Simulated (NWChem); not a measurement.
```
          SMILES            formula       geometry optimised at
-  -------------  -----------------  --------------------------
A  O=S1(=O)CCCC1            C4H8O2S  B3LYP/6-31G* (spherical d)
B     C#C[SiH2]N            C2H5NSi               PBE0/def2-SVP
C   C[O][Ge][Cl]  CH3ClGeO, singlet               PBE0/def2-SVP
D  N[SiH2][SiH3]             Si2NH7               PBE0/def2-SVP
```

Q: Rank by dipole moment, lowest first, as NWChem gives it at PBE0/STO-3G. Flexible species stand in one conformer each, which need not be the lowest.

A: D (0.82 D), B (1.40 D), C (2.47 D), A (3.37 D)
